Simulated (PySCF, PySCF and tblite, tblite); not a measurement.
# CH2=CFCOOEt (C5H7FO2): conformers and averaged spectra, part 2 of 3

PySCF and tblite. Atoms count from 0. Earlier steps stand in the parts before.

## 7. Shieldings, conformer 4: PBE0/pcSseg-1

What the job is given:

```
{"job": {"xc": "PBE0", "basis": "pcSseg-1", "kind": "nmr", "pop": false}, "charge": 0, "multiplicity": 1}
C      2.572605     0.639152    -0.536621
C      2.195961    -0.548586    -0.088181
F      3.105839    -1.498863     0.182884
C      0.793410    -0.992176     0.170653
O      0.488272    -2.080223     0.580203
O     -0.077104    -0.020836    -0.112577
C     -1.457749    -0.336989     0.099295
C     -2.286876     0.877909    -0.269492
H      3.611485     0.870501    -0.693936
H      1.837953     1.391504    -0.750223
H     -1.597488    -0.614407     1.149905
H     -1.718778    -1.203404    -0.518366
H     -2.127775     1.138188    -1.312315
H     -2.004848     1.726091     0.348261
H     -3.339320     0.660128    -0.114610
```

Output:

```text
coarse grid: 13032 points
cycle   1  E = -444.2318934826  dE =  1.265e+00  |g| = 9.916e-01  |ddm| = 3.430e+00
cycle   2  E = -443.7997156948  dE =  4.322e-01  |g| = 1.832e+00  |ddm| = 1.891e+00
cycle   3  E = -444.3983226639  dE = -5.986e-01  |g| = 2.881e-01  |ddm| = 1.393e+00
cycle   4  E = -444.4121807454  dE = -1.386e-02  |g| = 1.099e-01  |ddm| = 2.521e-01
cycle   5  E = -444.4141609947  dE = -1.980e-03  |g| = 2.718e-02  |ddm| = 7.711e-02
cycle   6  E = -444.4143199458  dE = -1.590e-04  |g| = 7.490e-03  |ddm| = 2.539e-02
cycle   7  E = -444.4143308120  dE = -1.087e-05  |g| = 2.797e-03  |ddm| = 6.969e-03
cycle   8  E = -444.4143325464  dE = -1.734e-06  |g| = 6.250e-04  |ddm| = 2.193e-03
final grid: 127664 points
cycle   9  E = -444.4891138328  dE = -2.373e-05  |g| = 1.345e-02  |ddm| = 2.398e-02
cycle  10  E = -444.4890673822  dE =  4.645e-05  |g| = 2.092e-02  |ddm| = 2.105e-02
cycle  11  E = -444.4891468796  dE = -7.950e-05  |g| = 2.803e-03  |ddm| = 1.389e-02
cycle  12  E = -444.4891482901  dE = -1.411e-06  |g| = 5.147e-04  |ddm| = 1.903e-03
cycle  13  E = -444.4891483340  dE = -4.384e-08  |g| = 1.508e-04  |ddm| = 4.371e-04
cycle  14  E = -444.4891483386  dE = -4.592e-09  |g| = 3.516e-05  |ddm| = 1.317e-04
cycle  15  E = -444.4891483388  dE = -2.706e-10  |g| = 8.398e-06  |ddm| = 3.421e-05
converged SCF energy = -444.4891483388

GIAO shielding tensors (ppm)
atom      isotropic    diamagn.    paramagn.     s11        s22        s33       span
  0 C       76.631     259.910    -183.279    -29.646     92.278    167.262    196.908
  1 C       21.865     250.862    -228.997    -77.645     68.159     75.079    152.724
  2 F      285.743     467.901    -182.158    189.749    292.854    374.624    184.874
  3 C       20.891     253.362    -232.471    -79.312     70.779     71.206    150.518
  4 O      -99.538     401.542    -501.080   -384.682   -252.557    338.626    723.308
  5 O      131.579     405.157    -273.578    -46.065    198.098    242.702    288.767
  6 C      121.931     245.228    -123.296     98.968    105.441    161.384     62.416
  7 C      171.036     247.767     -76.731    157.326    170.336    185.445     28.119
  8 H       26.036      27.181      -1.146     23.887     24.693     29.527      5.640
  9 H       25.786      33.982      -8.196     23.658     24.307     29.393      5.735
 10 H       27.421      31.299      -3.879     22.738     27.850     31.673      8.935
 11 H       27.428      31.009      -3.581     22.748     27.840     31.694      8.946
 12 H       30.191      30.111       0.080     26.354     28.354     35.865      9.511
 13 H       30.194      30.361      -0.167     26.355     28.360     35.865      9.510
 14 H       30.478      27.552       2.927     26.291     27.710     37.435     11.143
```

Run time: 16 s. Hardware: 1 thread of Arm Neoverse V2, shared host; peak memory 0.94 GiB.

This run: HOMO -8.09 eV, LUMO -1.45 eV; dipole 3.61 D.

## 8. Couplings, conformer 1: B3LYP/pcJ-1+6-31G*

What the job is given:

```
{"job": {"xc": "B3LYP", "basis": {"default": "6-31G*", "H": "pcJ-1", "F": "pcJ-1"}, "nuclei": ["H", "F", "P", "Si", "B"], "kind": "j"}, "charge": 0, "multiplicity": 1}
C      3.101799    -0.372592    -0.244380
C      1.863496    -0.785704    -0.022279
F      1.610226    -1.846620     0.764178
C      0.657260    -0.129224    -0.605930
O      0.723113     0.836584    -1.325097
O     -0.460569    -0.745220    -0.243510
C     -1.691728    -0.200116    -0.719583
C     -2.181797     0.921370     0.184673
H      3.951169    -0.866452     0.192103
H      3.262690     0.479050    -0.878910
H     -2.389856    -1.039376    -0.721714
H     -1.543380     0.169761    -1.739477
H     -2.281316     0.563478     1.206552
H     -3.148049     1.273389    -0.164556
H     -1.477471     1.749663     0.166539
```

Output:

```text
coarse grid: 13032 points
cycle   1  E = -444.8651625241  dE =  1.242e+00  |g| = 1.055e+00  |ddm| = 3.552e+00
cycle   2  E = -444.2983018669  dE =  5.669e-01  |g| = 2.016e+00  |ddm| = 2.318e+00
cycle   3  E = -445.0478957193  dE = -7.496e-01  |g| = 3.739e-01  |ddm| = 1.775e+00
cycle   4  E = -445.0735211274  dE = -2.563e-02  |g| = 1.255e-01  |ddm| = 3.668e-01
cycle   5  E = -445.0761656075  dE = -2.644e-03  |g| = 3.293e-02  |ddm| = 9.839e-02
cycle   6  E = -445.0764144497  dE = -2.488e-04  |g| = 6.637e-03  |ddm| = 2.988e-02
cycle   7  E = -445.0764235668  dE = -9.117e-06  |g| = 1.847e-03  |ddm| = 5.762e-03
final grid: 127664 points
cycle   8  E = -445.0273948078  dE = -6.497e-05  |g| = 7.759e-03  |ddm| = 2.189e-02
cycle   9  E = -445.0273806912  dE =  1.412e-05  |g| = 1.164e-02  |ddm| = 1.371e-02
cycle  10  E = -445.0274070836  dE = -2.639e-05  |g| = 2.260e-03  |ddm| = 8.925e-03
cycle  11  E = -445.0274080308  dE = -9.472e-07  |g| = 4.742e-04  |ddm| = 1.864e-03
cycle  12  E = -445.0274080639  dE = -3.311e-08  |g| = 2.163e-04  |ddm| = 4.795e-04
cycle  13  E = -445.0274080721  dE = -8.211e-09  |g| = 3.875e-05  |ddm| = 1.645e-04
cycle  14  E = -445.0274080724  dE = -3.344e-10  |g| = 1.047e-05  |ddm| = 3.746e-05
converged SCF energy = -445.0274080724

Indirect spin-spin couplings (Hz)
  i      j    bonds     total        FC       PSO       DSO        SD
  2 F    8 H    3      9.758    15.362    -4.424    -0.288    -0.892
  2 F    9 H    3     36.537    41.887    -3.853    -2.277     0.780
  2 F   10 H    5     -0.284    -0.191     0.431    -0.562     0.038
  2 F   11 H    5      0.152     0.283     0.964    -1.096     0.001
  2 F   13 H    6     -0.212    -0.002     0.660    -0.866    -0.003
  8 H    9 H    2     -4.457    -3.662     2.748    -3.543         -
  8 H   10 H    6     -0.262     0.061     0.707    -1.030         -
  8 H   11 H    6     -0.476    -0.127     0.699    -1.048         -
  8 H   12 H    7     -0.195     0.015     0.444    -0.654         -
  8 H   13 H    7     -0.230     0.043     0.596    -0.869         -
  8 H   14 H    7     -0.205     0.018     0.414    -0.637         -
  9 H   10 H    6     -0.344     0.007     0.714    -1.065         -
  9 H   11 H    6     -0.280    -0.089     0.357    -0.549         -
  9 H   12 H    7     -0.203     0.008     0.411    -0.622         -
  9 H   13 H    7     -0.229    -0.003     0.479    -0.704         -
 10 H   11 H    2    -10.729   -10.293     1.686    -2.123         -
 10 H   12 H    3      4.628     4.739     0.357    -0.468         -
 10 H   13 H    3      2.340     2.435     0.380    -0.475         -
 10 H   14 H    3     14.045    14.988     1.863    -2.805         -
 11 H   12 H    3     13.676    14.591     1.841    -2.756         -
 11 H   13 H    3      2.056     2.117     0.322    -0.383         -
 11 H   14 H    3      5.319     5.325     0.107    -0.113         -
 12 H   13 H    2    -14.515   -13.978     2.184    -2.722         -
 12 H   14 H    2    -12.674   -12.207     2.018    -2.485         -
 13 H   14 H    2    -14.900   -14.396     2.104    -2.607         -
```

Run time: 26 s. Hardware: 1 thread of Arm Neoverse V2, shared host; peak memory 0.98 GiB.

In short: HOMO -7.57 eV, LUMO -1.36 eV; dipole 0.66 D.

## 9. Couplings, conformer 2: B3LYP/pcJ-1+6-31G*

What the job is given:

```
{"job": {"xc": "B3LYP", "basis": {"default": "6-31G*", "H": "pcJ-1", "F": "pcJ-1"}, "nuclei": ["H", "F", "P", "Si", "B"], "kind": "j"}, "charge": 0, "multiplicity": 1}
C      3.258660    -0.292916     0.163654
C      1.993326    -0.605271    -0.069807
F      1.647147    -1.817280    -0.538630
C      0.854404     0.330424     0.158469
O      0.998103     1.452935     0.576286
O     -0.309432    -0.222406    -0.151516
C     -1.472128     0.587634     0.029867
C     -2.685532    -0.226415    -0.375123
H      4.056382    -0.992068    -0.011697
H      3.494698     0.685614     0.538349
H     -1.369678     1.490511    -0.582653
H     -1.525197     0.895027     1.080365
H     -2.760003    -1.118162     0.241084
H     -2.601319    -0.530257    -1.414862
H     -3.583844     0.370622    -0.249179
```

Output:

```text
coarse grid: 13032 points
cycle   1  E = -444.8642837148  dE =  1.245e+00  |g| = 1.058e+00  |ddm| = 3.551e+00
cycle   2  E = -444.2931686516  dE =  5.711e-01  |g| = 2.022e+00  |ddm| = 2.311e+00
cycle   3  E = -445.0492034667  dE = -7.560e-01  |g| = 3.678e-01  |ddm| = 1.759e+00
cycle   4  E = -445.0738449054  dE = -2.464e-02  |g| = 1.264e-01  |ddm| = 3.638e-01
cycle   5  E = -445.0765389716  dE = -2.694e-03  |g| = 3.237e-02  |ddm| = 9.816e-02
cycle   6  E = -445.0767805948  dE = -2.416e-04  |g| = 6.395e-03  |ddm| = 2.964e-02
cycle   7  E = -445.0767888480  dE = -8.253e-06  |g| = 1.892e-03  |ddm| = 5.272e-03
final grid: 127664 points
cycle   8  E = -445.0277930904  dE = -6.494e-05  |g| = 7.993e-03  |ddm| = 2.257e-02
cycle   9  E = -445.0277759200  dE =  1.717e-05  |g| = 1.241e-02  |ddm| = 1.441e-02
cycle  10  E = -445.0278057965  dE = -2.988e-05  |g| = 2.526e-03  |ddm| = 9.725e-03
cycle  11  E = -445.0278070032  dE = -1.207e-06  |g| = 4.686e-04  |ddm| = 2.012e-03
cycle  12  E = -445.0278070344  dE = -3.121e-08  |g| = 2.092e-04  |ddm| = 4.636e-04
cycle  13  E = -445.0278070421  dE = -7.724e-09  |g| = 4.052e-05  |ddm| = 1.622e-04
cycle  14  E = -445.0278070425  dE = -3.650e-10  |g| = 1.026e-05  |ddm| = 3.794e-05
converged SCF energy = -445.0278070425

Indirect spin-spin couplings (Hz)
  i      j    bonds     total        FC       PSO       DSO        SD
  2 F    8 H    3      9.934    15.534    -4.423    -0.287    -0.891
  2 F    9 H    3     36.735    42.077    -3.845    -2.280     0.784
  2 F   10 H    5     -0.197    -0.064     0.844    -0.969    -0.008
  2 F   11 H    5     -0.194    -0.061     0.845    -0.970    -0.008
  2 F   14 H    6     -0.338    -0.136     0.552    -0.770     0.016
  8 H    9 H    2     -4.444    -3.646     2.754    -3.552         -
  8 H   10 H    6     -0.559    -0.228     0.673    -1.004         -
  8 H   11 H    6     -0.559    -0.227     0.673    -1.004         -
  8 H   12 H    7     -0.191     0.004     0.439    -0.634         -
  8 H   13 H    7     -0.191     0.004     0.439    -0.634         -
  8 H   14 H    7     -0.152     0.094     0.554    -0.800         -
  9 H   10 H    6     -0.386    -0.181     0.386    -0.591         -
  9 H   11 H    6     -0.385    -0.180     0.385    -0.590         -
  9 H   12 H    7     -0.230    -0.001     0.465    -0.694         -
  9 H   13 H    7     -0.230    -0.001     0.466    -0.695         -
  9 H   14 H    7     -0.205     0.022     0.490    -0.717         -
 10 H   11 H    2    -12.836   -12.568     1.520    -1.787         -
 10 H   12 H    3     14.792    15.735     1.873    -2.815         -
 10 H   13 H    3      4.943     5.039     0.304    -0.400         -
 10 H   14 H    3      2.272     2.358     0.350    -0.436         -
 11 H   12 H    3      5.030     5.123     0.297    -0.389         -
 11 H   13 H    3     14.775    15.717     1.873    -2.815         -
 11 H   14 H    3      2.206     2.295     0.357    -0.447         -
 12 H   13 H    2    -13.308   -12.811     2.104    -2.601         -
 12 H   14 H    2    -14.440   -13.875     2.218    -2.782         -
 13 H   14 H    2    -14.451   -13.887     2.218    -2.782         -
```

Wall time 26 s (1 thread of Arm Neoverse V2, shared host); peak memory 0.91 GiB.

Key values: HOMO -7.56 eV, LUMO -1.34 eV; dipole 0.74 D.

## 10. Couplings, conformer 3: B3LYP/pcJ-1+6-31G*

What the job is given:

```
{"job": {"xc": "B3LYP", "basis": {"default": "6-31G*", "H": "pcJ-1", "F": "pcJ-1"}, "nuclei": ["H", "F", "P", "Si", "B"], "kind": "j"}, "charge": 0, "multiplicity": 1}
C      2.655333     0.081920    -0.734354
C      2.002118     0.753540     0.201459
F      2.583404     1.785683     0.835444
C      0.605342     0.496166     0.665070
O      0.037667     1.151547     1.496854
O      0.083969    -0.562072     0.037046
C     -1.264467    -0.905693     0.372960
C     -2.263194    -0.070814    -0.414849
H      3.662282     0.345076    -1.007103
H      2.183252    -0.741249    -1.235253
H     -1.410455    -0.757757     1.447755
H     -1.353046    -1.965326     0.125860
H     -2.166391     0.978155    -0.146384
H     -3.272035    -0.399951    -0.184124
H     -2.088192    -0.181234    -1.482292
```

Output:

```text
coarse grid: 13032 points
cycle   1  E = -444.8613204516  dE =  1.237e+00  |g| = 1.057e+00  |ddm| = 3.562e+00
cycle   2  E = -444.2807121259  dE =  5.806e-01  |g| = 2.040e+00  |ddm| = 2.245e+00
cycle   3  E = -445.0480396739  dE = -7.673e-01  |g| = 3.592e-01  |ddm| = 1.700e+00
cycle   4  E = -445.0713234326  dE = -2.328e-02  |g| = 1.308e-01  |ddm| = 3.576e-01
cycle   5  E = -445.0742510921  dE = -2.928e-03  |g| = 3.732e-02  |ddm| = 1.106e-01
cycle   6  E = -445.0745633844  dE = -3.123e-04  |g| = 1.011e-02  |ddm| = 3.686e-02
cycle   7  E = -445.0745848456  dE = -2.146e-05  |g| = 3.785e-03  |ddm| = 1.022e-02
cycle   8  E = -445.0745881859  dE = -3.340e-06  |g| = 8.319e-04  |ddm| = 3.296e-03
final grid: 127664 points
cycle   9  E = -445.0262636401  dE = -6.820e-05  |g| = 8.043e-03  |ddm| = 2.659e-02
cycle  10  E = -445.0262482502  dE =  1.539e-05  |g| = 1.201e-02  |ddm| = 1.395e-02
cycle  11  E = -445.0262770206  dE = -2.877e-05  |g| = 2.091e-03  |ddm| = 9.198e-03
cycle  12  E = -445.0262778703  dE = -8.496e-07  |g| = 5.305e-04  |ddm| = 1.862e-03
cycle  13  E = -445.0262779136  dE = -4.331e-08  |g| = 2.250e-04  |ddm| = 5.091e-04
cycle  14  E = -445.0262779228  dE = -9.224e-09  |g| = 5.554e-05  |ddm| = 1.954e-04
cycle  15  E = -445.0262779235  dE = -6.670e-10  |g| = 1.621e-05  |ddm| = 5.103e-05
converged SCF energy = -445.0262779235

Indirect spin-spin couplings (Hz)
  i      j    bonds     total        FC       PSO       DSO        SD
  2 F    8 H    3     10.574    16.166    -4.393    -0.260    -0.939
  2 F    9 H    3     36.650    41.566    -3.511    -2.278     0.873
  2 F   10 H    5     -0.386    -0.258     0.699    -0.864     0.036
  2 F   11 H    5      0.792     1.031     0.818    -1.149     0.093
  8 H    9 H    2     -4.434    -3.678     2.702    -3.458         -
  8 H   10 H    6     -0.443    -0.048     0.796    -1.192         -
  8 H   11 H    6     -0.329    -0.021     0.630    -0.939         -
  8 H   12 H    7     -0.257     0.000     0.494    -0.752         -
  8 H   13 H    7     -0.318    -0.025     0.631    -0.924         -
  8 H   14 H    7     -0.184     0.007     0.356    -0.547         -
  9 H   10 H    6     -0.375    -0.081     0.644    -0.939         -
  9 H   13 H    7     -0.222    -0.010     0.473    -0.684         -
 10 H   11 H    2    -11.017   -10.584     1.687    -2.121         -
 10 H   12 H    3      5.307     5.313     0.104    -0.110         -
 10 H   13 H    3      2.018     2.075     0.319    -0.376         -
 10 H   14 H    3     13.561    14.475     1.844    -2.758         -
 11 H   12 H    3     14.079    15.022     1.862    -2.805         -
 11 H   13 H    3      2.348     2.441     0.382    -0.475         -
 11 H   14 H    3      4.589     4.701     0.368    -0.480         -
 12 H   13 H    2    -15.057   -14.558     2.097    -2.596         -
 12 H   14 H    2    -12.643   -12.178     2.019    -2.483         -
 13 H   14 H    2    -14.514   -13.980     2.187    -2.721         -
```

Wall time 26 s (1 thread of Arm Neoverse V2, shared host); peak memory 0.85 GiB.

This run: HOMO -7.63 eV, LUMO -1.39 eV; dipole 3.33 D.

## 11. Couplings, conformer 4: B3LYP/pcJ-1+6-31G*

What the job is given:

```
{"job": {"xc": "B3LYP", "basis": {"default": "6-31G*", "H": "pcJ-1", "F": "pcJ-1"}, "nuclei": ["H", "F", "P", "Si", "B"], "kind": "j"}, "charge": 0, "multiplicity": 1}
C      2.572605     0.639152    -0.536621
C      2.195961    -0.548586    -0.088181
F      3.105839    -1.498863     0.182884
C      0.793410    -0.992176     0.170653
O      0.488272    -2.080223     0.580203
O     -0.077104    -0.020836    -0.112577
C     -1.457749    -0.336989     0.099295
C     -2.286876     0.877909    -0.269492
H      3.611485     0.870501    -0.693936
H      1.837953     1.391504    -0.750223
H     -1.597488    -0.614407     1.149905
H     -1.718778    -1.203404    -0.518366
H     -2.127775     1.138188    -1.312315
H     -2.004848     1.726091     0.348261
H     -3.339320     0.660128    -0.114610
```

Output:

```text
coarse grid: 13032 points
cycle   1  E = -444.8611511088  dE =  1.240e+00  |g| = 1.060e+00  |ddm| = 3.564e+00
cycle   2  E = -444.2772788088  dE =  5.839e-01  |g| = 2.045e+00  |ddm| = 2.234e+00
cycle   3  E = -445.0501712795  dE = -7.729e-01  |g| = 3.525e-01  |ddm| = 1.680e+00
cycle   4  E = -445.0724108474  dE = -2.224e-02  |g| = 1.318e-01  |ddm| = 3.546e-01
cycle   5  E = -445.0754014210  dE = -2.991e-03  |g| = 3.665e-02  |ddm| = 1.105e-01
cycle   6  E = -445.0757029688  dE = -3.015e-04  |g| = 1.001e-02  |ddm| = 3.659e-02
cycle   7  E = -445.0757238675  dE = -2.090e-05  |g| = 3.712e-03  |ddm| = 9.943e-03
cycle   8  E = -445.0757270531  dE = -3.186e-06  |g| = 8.441e-04  |ddm| = 3.204e-03
final grid: 127664 points
cycle   9  E = -445.0265119470  dE = -6.528e-05  |g| = 7.699e-03  |ddm| = 2.249e-02
cycle  10  E = -445.0264965350  dE =  1.541e-05  |g| = 1.164e-02  |ddm| = 1.367e-02
cycle  11  E = -445.0265242593  dE = -2.772e-05  |g| = 2.302e-03  |ddm| = 9.320e-03
cycle  12  E = -445.0265252997  dE = -1.040e-06  |g| = 4.977e-04  |ddm| = 1.939e-03
cycle  13  E = -445.0265253360  dE = -3.638e-08  |g| = 2.119e-04  |ddm| = 4.797e-04
cycle  14  E = -445.0265253441  dE = -8.049e-09  |g| = 5.800e-05  |ddm| = 1.891e-04
cycle  15  E = -445.0265253448  dE = -7.490e-10  |g| = 1.490e-05  |ddm| = 5.163e-05
converged SCF energy = -445.0265253448

Indirect spin-spin couplings (Hz)
  i      j    bonds     total        FC       PSO       DSO        SD
  2 F    8 H    3     10.581    16.179    -4.398    -0.265    -0.935
  2 F    9 H    3     36.674    41.603    -3.523    -2.278     0.873
  2 F   10 H    5     -0.582    -0.431     0.683    -0.861     0.027
  2 F   11 H    5     -0.585    -0.433     0.682    -0.860     0.027
  2 F   12 H    6     -0.253    -0.041     0.466    -0.698     0.020
  2 F   13 H    6     -0.252    -0.039     0.465    -0.697     0.020
  2 F   14 H    6      0.295     0.476     0.606    -0.825     0.038
  8 H    9 H    2     -4.412    -3.658     2.699    -3.453         -
  8 H   10 H    6     -0.552    -0.176     0.749    -1.125         -
  8 H   11 H    6     -0.552    -0.177     0.748    -1.124         -
  8 H   12 H    7     -0.175    -0.001     0.339    -0.514         -
  8 H   13 H    7     -0.175    -0.001     0.339    -0.513         -
  8 H   14 H    7     -0.286    -0.011     0.600    -0.875         -
  9 H   10 H    6     -0.426    -0.179     0.519    -0.765         -
  9 H   11 H    6     -0.426    -0.180     0.518    -0.764         -
  9 H   12 H    7      0.205     0.002    -0.502     0.704         -
  9 H   13 H    7      0.206     0.002    -0.504     0.707         -
  9 H   14 H    7     -0.170     0.007     0.405    -0.582         -
 10 H   11 H    2    -12.543   -12.276     1.524    -1.791         -
 10 H   12 H    3     14.744    15.685     1.875    -2.817         -
 10 H   13 H    3      4.973     5.067     0.305    -0.398         -
 10 H   14 H    3      2.274     2.357     0.350    -0.434         -
 11 H   12 H    3      5.012     5.104     0.302    -0.394         -
 11 H   13 H    3     14.728    15.669     1.876    -2.818         -
 11 H   14 H    3      2.242     2.327     0.354    -0.438         -
 12 H   13 H    2    -12.999   -12.501     2.124    -2.622         -
 12 H   14 H    2    -14.565   -14.006     2.218    -2.777         -
 13 H   14 H    2    -14.564   -14.005     2.218    -2.778         -
```

Wall time 27 s (1 thread of Arm Neoverse V2, shared host); peak memory 0.91 GiB.

This run: HOMO -7.62 eV, LUMO -1.37 eV; dipole 3.52 D.

[end of part 2 of 3]
